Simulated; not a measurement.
# GeN: properties of a relaxed candidate, part 3 of 3

This session takes a relaxed cell of GeN and sets out to see whether it has a gap, which orbitals make up the states near it and how charge is shared, tighten the relaxation, compute its phonons and get its elastic tensor.

DFT PBE, scalar-relativistic, plane waves, PAW. The steps go on from the part before.

## Step 4: Linear response at Γ

input.yaml

```yaml
crystal:
  lattice:
    - [-1.5474963064, 3.8314408292, 2.5704373867]
    - [1.5474963064, -3.8314408292, 2.5704373867]
    - [1.5474963064, 3.8314408292, -2.5704373867]
  atoms:
    - { symbol: Ge, position: [0.2705434697, 0.6059769297, 0.6645665399] }
    - { symbol: Ge, position: [0.9414103898, 0.6059769297, 0.3354334601] }
    - { symbol: "N", position: [0.0117197126, 0.2627395703, 0.7489801423] }
    - { symbol: "N", position: [0.5137594279, 0.2627395703, 0.2510198577] }
basis:
  ecutwfc: 420
kpoints:
  mp_grid: { grid: [10, 10, 10] }
hamiltonian:
  xc: pbe
scf:
  occupations: { method: fixed }
output:
  eigenvalues: true
phonons:
  method: dfpt
  dielectric: true
  rigid_motions: translations
  eigenvectors: true
```

Started as:

```bash
$ dft run input.yaml --threads 1 --pin off --max-ram 3072MiB --backend cpu --events-out ev --progress --plain --runs-dir out
```

Log:

```text
Warning: RAYON_NUM_THREADS=1 ignored (pool sized by the plan → 1); use --threads N
[... 9 set-up lines as earlier in the session ...]
Crystal: 4 atoms, lattice volume = 60.962 Å³
Basis set: ecut = 420 eV, 1189 PW (Γ), exchange–correlation on 72×72×72 points (8 copies of the dense FFT grid, shifted against one another)
Bands: 23, of which v1, the nominal top of the filled ones, is band 19 counted from 1 (18 counted from 0)
[... 1 set-up line as earlier in the session ...]
k-points: 504 of 1000 (irreducible under 1 space group operation, time reversal used)
[... 8 set-up lines as earlier in the session ...]
SCF iter   1: F=—  HF=-9357.653754 eV  |F-HF|=—  |Δ(HF+E_count)|=         —  Δρ=4.93e-3  dr2=9.92e-3  ethr=1.77e-3  ⟨swp⟩=5.0  Hψ=45222  notcnv=0  defer=1004
preconditioner: auto → none  [insulator: Δε(μ)=0.670 eV  Ē_g=20.996 eV  n_scr=16 (ndim 8)  ℏωp=29.3 eV  f_vac=0.145  ε∞_Penn≈2.9]
SCF iter   2: F=—  HF=-9357.651276 eV  |F-HF|=—  |Δ(HF+E_count)|=   2.48e-3  Δρ=2.52e-3  dr2=2.39e-3  ethr=2.61e-5  ⟨swp⟩=2.5  Hψ=23809  notcnv=0  defer=1006
SCF iter   3: F=—  HF=-9357.650979 eV  |F-HF|=—  |Δ(HF+E_count)|=   2.97e-4  Δρ=1.13e-3  dr2=3.68e-4  ethr=6.29e-6  ⟨swp⟩=2.0  Hψ=16610  notcnv=0  defer=1008
SCF iter   4: F=—  HF=-9357.651071 eV  |F-HF|=—  |Δ(HF+E_count)|=   9.27e-5  Δρ=3.96e-4  dr2=4.13e-5  ethr=9.70e-7  ⟨swp⟩=3.0  Hψ=22123  notcnv=0  defer=1008
SCF iter   5: F=—  HF=-9357.651084 eV  |F-HF|=—  |Δ(HF+E_count)|=   1.31e-5  Δρ=1.00e-4  dr2=2.83e-6  ethr=1.09e-7  ⟨swp⟩=2.0  Hψ=20832  notcnv=0  defer=2
SCF iter   6: F=—  HF=-9357.651088 eV  |F-HF|=—  |Δ(HF+E_count)|=   3.15e-6  Δρ=1.47e-5  dr2=7.73e-8  ethr=7.45e-9  ⟨swp⟩=2.0  Hψ=21168  notcnv=0  defer=1
SCF iter   7: F=—  HF=-9357.651088 eV  |F-HF|=—  |Δ(HF+E_count)|=   1.89e-7  Δρ=1.66e-6  dr2=1.05e-9  ethr=2.03e-10  ⟨swp⟩=2.0  Hψ=16128  notcnv=0  defer=1
SCF iter   8: F=-9357.651088 eV  HF=-9357.651088 eV  |F-HF|=2.18e-11  |Δ(HF+E_count)|=   1.37e-9  Δρ=2.02e-7  dr2=1.57e-11  ethr=1.00e-12  ⟨swp⟩=9.1  Hψ=69378  notcnv=0
SCF 1 converged in 8 iterations: F = -9357.651088 eV  dr2 = 1.57e-11
NSCF: frozen V_eff on 5 k-points
DFPT response loops at Γ: preconditioner auto → Resta (q_TF=auto, 2.522 Å⁻¹)  ε∞=9.6 (no band partly filled); β = 1.00, the filter's whole step (`scf.mixing.beta` (0.50) is not read by the response loops at its default; to damp them type it under 1.00, their step now; it binds the ground state too); Broyden in place of MSR1
the response loops of the zone centre start from zero, take more passes and end by a threshold: the memory limit or budget leaves too little room for the subspace of the ground state's own states beside the solves, or none could be made (phonons.method)
Step cancelled. What follows is not a result of the run: it is the report of the last solve that finished, which converged after 8 SCF iterations.
Free energy (F): -9357.651088 eV
Harris-Foulkes:  -9357.651088 eV  (|F-HF|=2.18e-11)
Internal energy: -9357.651088 eV  (E = F + TS)
E sigma→0 (E₀):  -9357.651088 eV
Fermi energy:    8.041819 eV
--- Per-component energies (eV) ---
  E_band       = -327.676949
  E_kinetic    = 483.992329
  E_local      = -5734.844998  (includes V_loc(G=0)·N_el)
  E_nonlocal   = 935.110755
  E_hartree    = 2471.222740
  E_xc         = -269.728694
  E_vxc        = -280.163259  (∫ρ·V_xc dr)
  E_paw        = -4300.536835  (= ΣΔE_a)
  E_vpaw       = -674.217892  (= ΣTr[D̂ρ^β])
  E_aug_tail   = 0.000713  (compensation charges beyond the density's cutoff)
  E_ewald      = -2942.867098
  E_smearing   = -0.000000  (= −TS)
  E_closure    = 0.000000  (closes the sum)
  Σ components = -9357.651088   (vs F -9357.651088, Δ=0.00e0)
--- Band table (eV; the first three rows and the last of 504) ---
  k-point 0: bands = ["-17.1547", "-17.1181", "-17.0714", "-17.0646", "-17.0088", "-16.9827", "-16.9614", "-16.9533", "-16.9102", "-16.8877", "-9.5538", "-6.6933", "-1.4873", "1.8741", "3.6613", "3.9130", "4.2980", "5.2010", "6.7538", "10.8201", "10.9045", "12.2225", "13.7451"]
  k-point 1: bands = ["-17.1508", "-17.1097", "-17.0812", "-17.0574", "-17.0109", "-16.9842", "-16.9631", "-16.9497", "-16.9127", "-16.8859", "-9.4291", "-6.6388", "-1.4649", "1.8878", "3.1171", "3.8049", "4.3995", "4.8550", "6.6810", "11.2383", "11.4874", "12.1057", "13.1818"]
  k-point 2: bands = ["-17.1437", "-17.1099", "-17.0732", "-17.0513", "-17.0130", "-16.9866", "-16.9694", "-16.9414", "-16.9171", "-16.8814", "-9.0632", "-6.5064", "-1.4290", "1.6958", "2.0634", "3.4446", "4.0356", "5.0794", "6.5235", "10.8696", "12.3895", "12.5854", "13.5955"]
  k-point 503: bands = ["-17.1807", "-17.0865", "-17.0653", "-17.0523", "-17.0416", "-16.9997", "-16.9494", "-16.9259", "-16.9073", "-16.9040", "-9.1889", "-6.9072", "-2.9502", "1.8724", "3.4593", "4.4269", "5.3213", "6.8851", "8.0418", "8.6929", "10.2031", "13.3629", "14.3782"]
End of that report.
Error: SIGTERM received: cancelled by the caller after 2794 completed visits to k-points in the stopped stage of the field's basis
The harmonic force constants that this run solved are whole in <dir>
```

It took 34 min on 1 thread of Arm Neoverse V1, shared host.

It was stopped at the time limit.

## Step 5: Strained cells: the elastic tensor

Changes to input.yaml since step 4:

```diff
@@ -19,7 +19,8 @@
 output:
+  forces: true
+  stress: true
   eigenvalues: true
-phonons:
-  method: dfpt
-  dielectric: true
-  rigid_motions: translations
-  eigenvectors: true
+  polarization: {}
+elastic:
+  mode: relaxed_ion
+  stencil: two_point
```

Started as:

```bash
$ dft run input.yaml --threads 1 --pin off --max-ram 3072MiB --backend cpu --events-out ev --progress --plain --runs-dir out
```

Log:

```text
Warning: RAYON_NUM_THREADS=1 ignored (pool sized by the plan → 1); use --threads N
[... 9 set-up lines as earlier in the session ...]
Crystal: 4 atoms, lattice volume = 60.962 Å³
Basis set: ecut = 420 eV, 1189 PW (Γ), exchange–correlation on 72×72×72 points (8 copies of the dense FFT grid, shifted against one another)
Bands: 23, of which v1, the nominal top of the filled ones, is band 19 counted from 1 (18 counted from 0)
[... 2 set-up lines as earlier in the session ...]
k-points: 171 of 1000 (time reversal used)
[... 8 set-up lines as earlier in the session ...]
SCF iter   1: F=—  HF=-9357.653746 eV  |F-HF|=—  |Δ(HF+E_count)|=         —  Δρ=4.93e-3  dr2=9.92e-3  ethr=1.77e-3  ⟨swp⟩=5.0  Hψ=15348  notcnv=0  defer=340
preconditioner: auto → none  [insulator: Δε(μ)=0.670 eV  Ē_g=20.996 eV  n_scr=16 (ndim 8)  ℏωp=29.3 eV  f_vac=0.145  ε∞_Penn≈2.9]
SCF iter   2: F=—  HF=-9357.651264 eV  |F-HF|=—  |Δ(HF+E_count)|=   2.48e-3  Δρ=2.52e-3  dr2=2.39e-3  ethr=2.61e-5  ⟨swp⟩=2.5  Hψ=8078  notcnv=0  defer=341
SCF iter   3: F=—  HF=-9357.650967 eV  |F-HF|=—  |Δ(HF+E_count)|=   2.97e-4  Δρ=1.13e-3  dr2=3.68e-4  ethr=6.28e-6  ⟨swp⟩=2.0  Hψ=5632  notcnv=0  defer=342
SCF iter   4: F=—  HF=-9357.651061 eV  |F-HF|=—  |Δ(HF+E_count)|=   9.31e-5  Δρ=3.96e-4  dr2=4.13e-5  ethr=9.69e-7  ⟨swp⟩=3.0  Hψ=7501  notcnv=0  defer=342
SCF iter   5: F=—  HF=-9357.651084 eV  |F-HF|=—  |Δ(HF+E_count)|=   2.35e-5  Δρ=1.00e-4  dr2=2.84e-6  ethr=1.09e-7  ⟨swp⟩=2.0  Hψ=7043  notcnv=0  defer=2
SCF iter   6: F=—  HF=-9357.651088 eV  |F-HF|=—  |Δ(HF+E_count)|=   3.47e-6  Δρ=1.47e-5  dr2=7.73e-8  ethr=7.48e-9  ⟨swp⟩=2.0  Hψ=7182  notcnv=0  defer=1
SCF iter   7: F=—  HF=-9357.651088 eV  |F-HF|=—  |Δ(HF+E_count)|=   1.89e-7  Δρ=1.67e-6  dr2=1.07e-9  ethr=2.03e-10  ⟨swp⟩=2.0  Hψ=5472  notcnv=0  defer=1
SCF iter   8: F=—  HF=-9357.651088 eV  |F-HF|=—  |Δ(HF+E_count)|=   1.35e-9  Δρ=2.00e-7  dr2=1.56e-11  ethr=2.81e-12  ⟨swp⟩=2.0  Hψ=7182  notcnv=0  defer=1
SCF iter   9: F=—  HF=-9357.651088 eV  |F-HF|=—  |Δ(HF+E_count)|=  2.18e-11  Δρ=3.69e-8  dr2=4.54e-13  ethr=4.12e-14 (applied; sched 1.00e-12)  ⟨swp⟩=3.0  Hψ=7662  notcnv=0  defer=1
SCF iter  10: F=-9357.651088 eV  HF=-9357.651088 eV  |F-HF|=0.00e0  |Δ(HF+E_count)|=  1.82e-12  Δρ=4.90e-9  dr2=1.09e-14  ethr=1.00e-12  ⟨swp⟩=7.0  Hψ=18098  notcnv=0
SCF 1 converged in 10 iterations: F = -9357.651088 eV  dr2 = 1.09e-14
relax step   1: F+E_penalty+E_count = -9357.65108773 eV  Δ(F+E_penalty+E_count) = +0.000e0 eV  max|allowed force component| = 3.808e-4 eV/Å  Δτ_max = 0.0000 Å  (10 SCF iters, accepted)
[... 2 set-up lines as earlier in the session ...]
iter 1 solved again at ethr=2.12e-7 eV; its pass at ethr=3.10e-3 eV (dr2=8.05e-5 eV) is discarded
SCF iter   1: F=—  HF=-9357.651081 eV  |F-HF|=—  |Δ(HF+E_count)|=         —  Δρ=1.76e-4  dr2=8.94e-6  ethr=2.12e-7  ⟨swp⟩=2.5  Hψ=24199  notcnv=0  defer=341
preconditioner: auto → none  [insulator: Δε(μ)=0.651 eV  Ē_g=21.003 eV  n_scr=16 (ndim 8)  ℏωp=29.3 eV  f_vac=0.149  ε∞_Penn≈2.9]
SCF iter   2: F=—  HF=-9357.651089 eV  |F-HF|=—  |Δ(HF+E_count)|=   7.20e-6  Δρ=6.43e-5  dr2=8.55e-7  ethr=2.35e-8  ⟨swp⟩=2.1  Hψ=7008  notcnv=0  defer=131
SCF iter   3: F=—  HF=-9357.651088 eV  |F-HF|=—  |Δ(HF+E_count)|=   8.85e-7  Δρ=2.89e-5  dr2=2.94e-7  ethr=2.25e-9  ⟨swp⟩=3.0  Hψ=7187  notcnv=0  defer=4
SCF iter   4: F=—  HF=-9357.651088 eV  |F-HF|=—  |Δ(HF+E_count)|=   3.69e-8  Δρ=9.87e-6  dr2=1.51e-8  ethr=7.73e-10  ⟨swp⟩=2.0  Hψ=5335  notcnv=0  defer=4
SCF iter   5: F=—  HF=-9357.651088 eV  |F-HF|=—  |Δ(HF+E_count)|=   2.24e-8  Δρ=1.31e-6  dr2=4.95e-10  ethr=3.98e-11  ⟨swp⟩=2.0  Hψ=7153  notcnv=0  defer=4
SCF iter   6: F=—  HF=-9357.651088 eV  |F-HF|=—  |Δ(HF+E_count)|=   1.47e-9  Δρ=3.11e-7  dr2=4.98e-11  ethr=1.30e-12  ⟨swp⟩=2.0  Hψ=7182  notcnv=0  defer=4
SCF iter   7: F=—  HF=-9357.651088 eV  |F-HF|=—  |Δ(HF+E_count)|=  7.28e-12  Δρ=4.50e-8  dr2=6.98e-13  ethr=1.31e-13 (applied; sched 1.00e-12)  ⟨swp⟩=2.0  Hψ=7182  notcnv=0  defer=4
SCF iter   8: F=-9357.651088 eV  HF=-9357.651088 eV  |F-HF|=3.64e-12  |Δ(HF+E_count)|=  3.64e-12  Δρ=1.20e-8  dr2=5.57e-14  ethr=1.00e-12  ⟨swp⟩=5.0  Hψ=15193  notcnv=0
SCF 2 converged in 8 iterations: F = -9357.651088 eV  dr2 = 5.57e-14
relax step   2: F+E_penalty+E_count = -9357.65108773 eV  Δ(F+E_penalty+E_count) = -7.589e-9 eV  max|allowed force component| = 9.534e-5 eV/Å  Δτ_max = 0.0000 Å  (8 SCF iters, accepted)
[... 1 set-up line as earlier in the session ...]
iter 1 solved again at ethr=1.37e-12 eV; its pass at ethr=3.10e-3 eV (dr2=5.19e-10 eV) is discarded
SCF iter   1: F=—  HF=-9357.651077 eV  |F-HF|=—  |Δ(HF+E_count)|=         —  Δρ=1.52e-6  dr2=5.95e-10  ethr=1.37e-12  ⟨swp⟩=3.0  Hψ=18238  notcnv=0  defer=3
SCF iter   2: F=—  HF=-9357.651088 eV  |F-HF|=—  |Δ(HF+E_count)|=   1.06e-5  Δρ=7.51e-7  dr2=1.18e-10  ethr=1.37e-12  ⟨swp⟩=2.0  Hψ=7182  notcnv=0  defer=3
SCF iter   3: F=—  HF=-9357.651088 eV  |F-HF|=—  |Δ(HF+E_count)|=  1.82e-12  Δρ=3.55e-7  dr2=3.32e-11  ethr=3.11e-13 (applied; sched 1.00e-12)  ⟨swp⟩=2.0  Hψ=5350  notcnv=0  defer=3
SCF iter   4: F=—  HF=-9357.651088 eV  |F-HF|=—  |Δ(HF+E_count)|=  1.82e-12  Δρ=9.27e-8  dr2=2.14e-12  ethr=8.73e-14 (applied; sched 1.00e-12)  ⟨swp⟩=2.0  Hψ=5332  notcnv=0  defer=3
SCF iter   5: F=-9357.651088 eV  HF=-9357.651088 eV  |F-HF|=1.82e-12  |Δ(HF+E_count)|=    0.00e0  Δρ=2.08e-8  dr2=7.07e-14  ethr=1.00e-12  ⟨swp⟩=3.0  Hψ=17199  notcnv=0
SCF 3 converged in 5 iterations: F = -9357.651088 eV  dr2 = 7.07e-14
relax step   3: F+E_penalty+E_count = -9357.65108773 eV  Δ(F+E_penalty+E_count) = -9.695e-10 eV  max|allowed force component| = 6.111e-5 eV/Å  Δτ_max = 0.0000 Å  (5 SCF iters, accepted)
[... from here on, the SCF cycles and remarks between the steps are left out ...]
relax step   4: F+E_penalty+E_count = -9357.65108773 eV  Δ(F+E_penalty+E_count) = -6.894e-10 eV  max|allowed force component| = 2.260e-6 eV/Å  Δτ_max = 0.0000 Å  (6 SCF iters, accepted)
relax step   1: F+E_penalty+E_count = -9357.65080855 eV  Δ(F+E_penalty+E_count) = +0.000e0 eV  max|allowed force component| = 2.287e-2 eV/Å  Δτ_max = 0.0000 Å  (10 SCF iters, accepted)
relax step   2: F+E_penalty+E_count = -9357.65084135 eV  Δ(F+E_penalty+E_count) = -3.280e-5 eV  max|allowed force component| = 1.008e-2 eV/Å  Δτ_max = 0.0006 Å  (8 SCF iters, accepted)
relax step   3: F+E_penalty+E_count = -9357.65085070 eV  Δ(F+E_penalty+E_count) = -9.351e-6 eV  max|allowed force component| = 1.818e-3 eV/Å  Δτ_max = 0.0009 Å  (8 SCF iters, accepted)
relax step   4: F+E_penalty+E_count = -9357.65085192 eV  Δ(F+E_penalty+E_count) = -1.221e-6 eV  max|allowed force component| = 8.456e-4 eV/Å  Δτ_max = 0.0005 Å  (8 SCF iters, accepted)
relax step   5: F+E_penalty+E_count = -9357.65085212 eV  Δ(F+E_penalty+E_count) = -1.986e-7 eV  max|allowed force component| = 1.584e-4 eV/Å  Δτ_max = 0.0003 Å  (7 SCF iters, accepted)
relax step   6: F+E_penalty+E_count = -9357.65085213 eV  Δ(F+E_penalty+E_count) = -7.176e-9 eV  max|allowed force component| = 5.784e-6 eV/Å  Δτ_max = 0.0001 Å  (6 SCF iters, accepted)
relax step   1: F+E_penalty+E_count = -9357.65080831 eV  Δ(F+E_penalty+E_count) = +0.000e0 eV  max|allowed force component| = 2.252e-2 eV/Å  Δτ_max = 0.0000 Å  (10 SCF iters, accepted)
relax step   2: F+E_penalty+E_count = -9357.65084027 eV  Δ(F+E_penalty+E_count) = -3.196e-5 eV  max|allowed force component| = 9.809e-3 eV/Å  Δτ_max = 0.0006 Å  (8 SCF iters, accepted)
relax step   3: F+E_penalty+E_count = -9357.65084918 eV  Δ(F+E_penalty+E_count) = -8.909e-6 eV  max|allowed force component| = 1.786e-3 eV/Å  Δτ_max = 0.0008 Å  (8 SCF iters, accepted)
relax step   4: F+E_penalty+E_count = -9357.65085033 eV  Δ(F+E_penalty+E_count) = -1.147e-6 eV  max|allowed force component| = 7.831e-4 eV/Å  Δτ_max = 0.0005 Å  (8 SCF iters, accepted)
relax step   5: F+E_penalty+E_count = -9357.65085050 eV  Δ(F+E_penalty+E_count) = -1.670e-7 eV  max|allowed force component| = 1.604e-4 eV/Å  Δτ_max = 0.0002 Å  (7 SCF iters, accepted)
relax step   6: F+E_penalty+E_count = -9357.65085050 eV  Δ(F+E_penalty+E_count) = -5.703e-9 eV  max|allowed force component| = 5.199e-6 eV/Å  Δτ_max = 0.0000 Å  (6 SCF iters, accepted)
relax step   1: F+E_penalty+E_count = -9357.65096045 eV  Δ(F+E_penalty+E_count) = +0.000e0 eV  max|allowed force component| = 9.512e-3 eV/Å  Δτ_max = 0.0000 Å  (10 SCF iters, accepted)
relax step   2: F+E_penalty+E_count = -9357.65098107 eV  Δ(F+E_penalty+E_count) = -2.062e-5 eV  max|allowed force component| = 5.728e-3 eV/Å  Δτ_max = 0.0015 Å  (9 SCF iters, accepted)
relax step   3: F+E_penalty+E_count = -9357.65099252 eV  Δ(F+E_penalty+E_count) = -1.145e-5 eV  max|allowed force component| = 2.247e-3 eV/Å  Δτ_max = 0.0022 Å  (9 SCF iters, accepted)
relax step   4: F+E_penalty+E_count = -9357.65099315 eV  Δ(F+E_penalty+E_count) = -6.351e-7 eV  max|allowed force component| = 6.247e-4 eV/Å  Δτ_max = 0.0005 Å  (8 SCF iters, accepted)
relax step   5: F+E_penalty+E_count = -9357.65099317 eV  Δ(F+E_penalty+E_count) = -1.927e-8 eV  max|allowed force component| = 3.109e-4 eV/Å  Δτ_max = 0.0000 Å  (7 SCF iters, accepted)
relax step   6: F+E_penalty+E_count = -9357.65099318 eV  Δ(F+E_penalty+E_count) = -5.763e-9 eV  max|allowed force component| = 4.870e-6 eV/Å  Δτ_max = 0.0000 Å  (6 SCF iters, accepted)
relax step   1: F+E_penalty+E_count = -9357.65098390 eV  Δ(F+E_penalty+E_count) = +0.000e0 eV  max|allowed force component| = 8.890e-3 eV/Å  Δτ_max = 0.0000 Å  (10 SCF iters, accepted)
relax step   2: F+E_penalty+E_count = -9357.65100381 eV  Δ(F+E_penalty+E_count) = -1.991e-5 eV  max|allowed force component| = 5.740e-3 eV/Å  Δτ_max = 0.0015 Å  (9 SCF iters, accepted)
relax step   3: F+E_penalty+E_count = -9357.65101547 eV  Δ(F+E_penalty+E_count) = -1.167e-5 eV  max|allowed force component| = 2.156e-3 eV/Å  Δτ_max = 0.0023 Å  (9 SCF iters, accepted)
relax step   4: F+E_penalty+E_count = -9357.65101610 eV  Δ(F+E_penalty+E_count) = -6.215e-7 eV  max|allowed force component| = 6.414e-4 eV/Å  Δτ_max = 0.0005 Å  (8 SCF iters, accepted)
relax step   5: F+E_penalty+E_count = -9357.65101612 eV  Δ(F+E_penalty+E_count) = -2.057e-8 eV  max|allowed force component| = 3.277e-4 eV/Å  Δτ_max = 0.0001 Å  (6 SCF iters, accepted)
relax step   6: F+E_penalty+E_count = -9357.65101612 eV  Δ(F+E_penalty+E_count) = -6.405e-9 eV  max|allowed force component| = 4.637e-6 eV/Å  Δτ_max = 0.0000 Å  (6 SCF iters, accepted)
relax step   1: F+E_penalty+E_count = -9357.65084436 eV  Δ(F+E_penalty+E_count) = +0.000e0 eV  max|allowed force component| = 3.071e-2 eV/Å  Δτ_max = 0.0000 Å  (10 SCF iters, accepted)
relax step   2: F+E_penalty+E_count = -9357.65089674 eV  Δ(F+E_penalty+E_count) = -5.238e-5 eV  max|allowed force component| = 1.575e-2 eV/Å  Δτ_max = 0.0011 Å  (9 SCF iters, accepted)
relax step   3: F+E_penalty+E_count = -9357.65091326 eV  Δ(F+E_penalty+E_count) = -1.652e-5 eV  max|allowed force component| = 4.043e-3 eV/Å  Δτ_max = 0.0006 Å  (8 SCF iters, accepted)
relax step   4: F+E_penalty+E_count = -9357.65091799 eV  Δ(F+E_penalty+E_count) = -4.725e-6 eV  max|allowed force component| = 1.428e-3 eV/Å  Δτ_max = 0.0010 Å  (8 SCF iters, accepted)
relax step   5: F+E_penalty+E_count = -9357.65091903 eV  Δ(F+E_penalty+E_count) = -1.040e-6 eV  max|allowed force component| = 2.916e-4 eV/Å  Δτ_max = 0.0008 Å  (8 SCF iters, accepted)
relax step   6: F+E_penalty+E_count = -9357.65091904 eV  Δ(F+E_penalty+E_count) = -1.250e-8 eV  max|allowed force component| = 1.138e-5 eV/Å  Δτ_max = 0.0000 Å  (6 SCF iters, accepted)
relax step   1: F+E_penalty+E_count = -9357.65086482 eV  Δ(F+E_penalty+E_count) = +0.000e0 eV  max|allowed force component| = 3.028e-2 eV/Å  Δτ_max = 0.0000 Å  (10 SCF iters, accepted)
relax step   2: F+E_penalty+E_count = -9357.65091584 eV  Δ(F+E_penalty+E_count) = -5.102e-5 eV  max|allowed force component| = 1.531e-2 eV/Å  Δτ_max = 0.0011 Å  (9 SCF iters, accepted)
relax step   3: F+E_penalty+E_count = -9357.65093169 eV  Δ(F+E_penalty+E_count) = -1.585e-5 eV  max|allowed force component| = 3.945e-3 eV/Å  Δτ_max = 0.0006 Å  (8 SCF iters, accepted)
relax step   4: F+E_penalty+E_count = -9357.65093603 eV  Δ(F+E_penalty+E_count) = -4.347e-6 eV  max|allowed force component| = 1.301e-3 eV/Å  Δτ_max = 0.0010 Å  (8 SCF iters, accepted)
relax step   5: F+E_penalty+E_count = -9357.65093689 eV  Δ(F+E_penalty+E_count) = -8.572e-7 eV  max|allowed force component| = 2.396e-4 eV/Å  Δτ_max = 0.0007 Å  (8 SCF iters, accepted)
SCF iter   1: F=—  HF=-9357.650926 eV  |F-HF|=—  |Δ(HF+E_count)|=         —  Δρ=4.57e-6  dr2=5.46e-9  ethr=1.44e-10  ⟨swp⟩=6.0  Hψ=17442  notcnv=0
SCF iter   2: F=—  HF=-9357.650937 eV  |F-HF|=—  |Δ(HF+E_count)|=   1.08e-5  Δρ=2.15e-6  dr2=7.35e-10  ethr=1.44e-11  ⟨swp⟩=2.0  Hψ=8307  notcnv=0
SCF iter   3: F=—  HF=-9357.650937 eV  |F-HF|=—  |Δ(HF+E_count)|=  8.55e-11  Δρ=5.20e-7  dr2=4.68e-11  ethr=1.94e-12  ⟨swp⟩=2.0  Hψ=6704  notcnv=0
SCF iter   4: F=—  HF=-9357.650937 eV  |F-HF|=—  |Δ(HF+E_count)|=  1.09e-11  Δρ=1.49e-7  dr2=1.28e-11  ethr=1.23e-13 (applied; sched 1.00e-12)  ⟨swp⟩=2.1  Hψ=6785  notcnv=0
SCF iter   5: F=—  HF=-9357.650937 eV  |F-HF|=—  |Δ(HF+E_count)|=    0.00e0  Δρ=4.87e-8  dr2=9.27e-13  ethr=3.37e-14 (applied; sched 1.00e-12)  ⟨swp⟩=2.5  Hψ=6267  notcnv=0
SCF iter   6: F=-9357.650937 eV  HF=-9357.650937 eV  |F-HF|=5.46e-12  |Δ(HF+E_count)|=    0.00e0  Δρ=1.28e-8  dr2=3.46e-14  ethr=1.00e-12  ⟨swp⟩=3.0  Hψ=14277  notcnv=0
SCF 46 converged in 6 iterations: F = -9357.650937 eV  dr2 = 3.46e-14
relax step   6: F+E_penalty+E_count = -9357.65093690 eV  Δ(F+E_penalty+E_count) = -6.965e-9 eV  max|allowed force component| = 4.581e-6 eV/Å  Δτ_max = 0.0000 Å  (6 SCF iters, accepted)
iter 1 solved again at ethr=1.00e-12 eV; its pass at ethr=3.10e-3 eV (dr2=1.26e-11 eV) is discarded
SCF iter   1: F=—  HF=-9357.650926 eV  |F-HF|=—  |Δ(HF+E_count)|=         —  Δρ=2.66e-7  dr2=1.38e-11  ethr=1.00e-12  ⟨swp⟩=2.9  Hψ=18258  notcnv=0
Step cancelled. What follows is not a result of the run: it is the report of the last solve that finished, which converged after 6 SCF iterations.
Free energy (F): -9357.650937 eV
Harris-Foulkes:  -9357.650937 eV  (|F-HF|=5.46e-12)
Internal energy: -9357.650937 eV  (E = F + TS)
E sigma→0 (E₀):  -9357.650937 eV
Fermi energy:    8.022838 eV
--- Per-component energies (eV) ---
  E_band       = -328.577986
  E_kinetic    = 483.849292
  E_local      = -5738.545468  (includes V_loc(G=0)·N_el)
  E_nonlocal   = 935.065541
  E_hartree    = 2472.665298
  E_xc         = -269.680850
  E_vxc        = -280.098680  (∫ρ·V_xc dr)
  E_paw        = -4300.510671  (= ΣΔE_a)
  E_vpaw       = -674.180010  (= ΣTr[D̂ρ^β])
  E_aug_tail   = 0.000740  (compensation charges beyond the density's cutoff)
  E_ewald      = -2940.494819
  E_smearing   = -0.000000  (= −TS)
  E_closure    = -0.000000  (closes the sum)
  Σ components = -9357.650937   (vs F -9357.650937, Δ=0.00e0)
--- Forces (eV/Å), atoms counted from 1 ---
  atom   1  Ge     0.00000000    -0.00000145     0.00000111
  atom   2  Ge     0.00000000     0.00000145     0.00000111
  atom   3  N      0.00000000     0.00000458    -0.00000111
  atom   4  N      0.00000000    -0.00000458    -0.00000111
  max |Σ_I F_I| component: 1.29e-8 eV/Å
End of that report.
Error: SIGTERM received: cancelled by the caller after 1 completed SCF iterations
```

It took 20 min on 1 thread of Arm Neoverse V1, shared host.

It was stopped at the time limit.

## Step 6: What came out

What follows sums up all 3 parts.

| quantity | value |
| --- | --- |
| gap | 0.61 eV, indirect on the path |
| Bader charges | Ge +1.53, N -1.53 e |

**Reading.** The gap is 0.61 eV, with the valence top between X and F0 and the conduction bottom at X on the path. Of the projected weight, the top eV of the valence band is N 2p (70 %) and Ge 4p (17 %), and the lowest eV of the conduction band Ge 4p (33 %) and Ge 4s (33 %). 
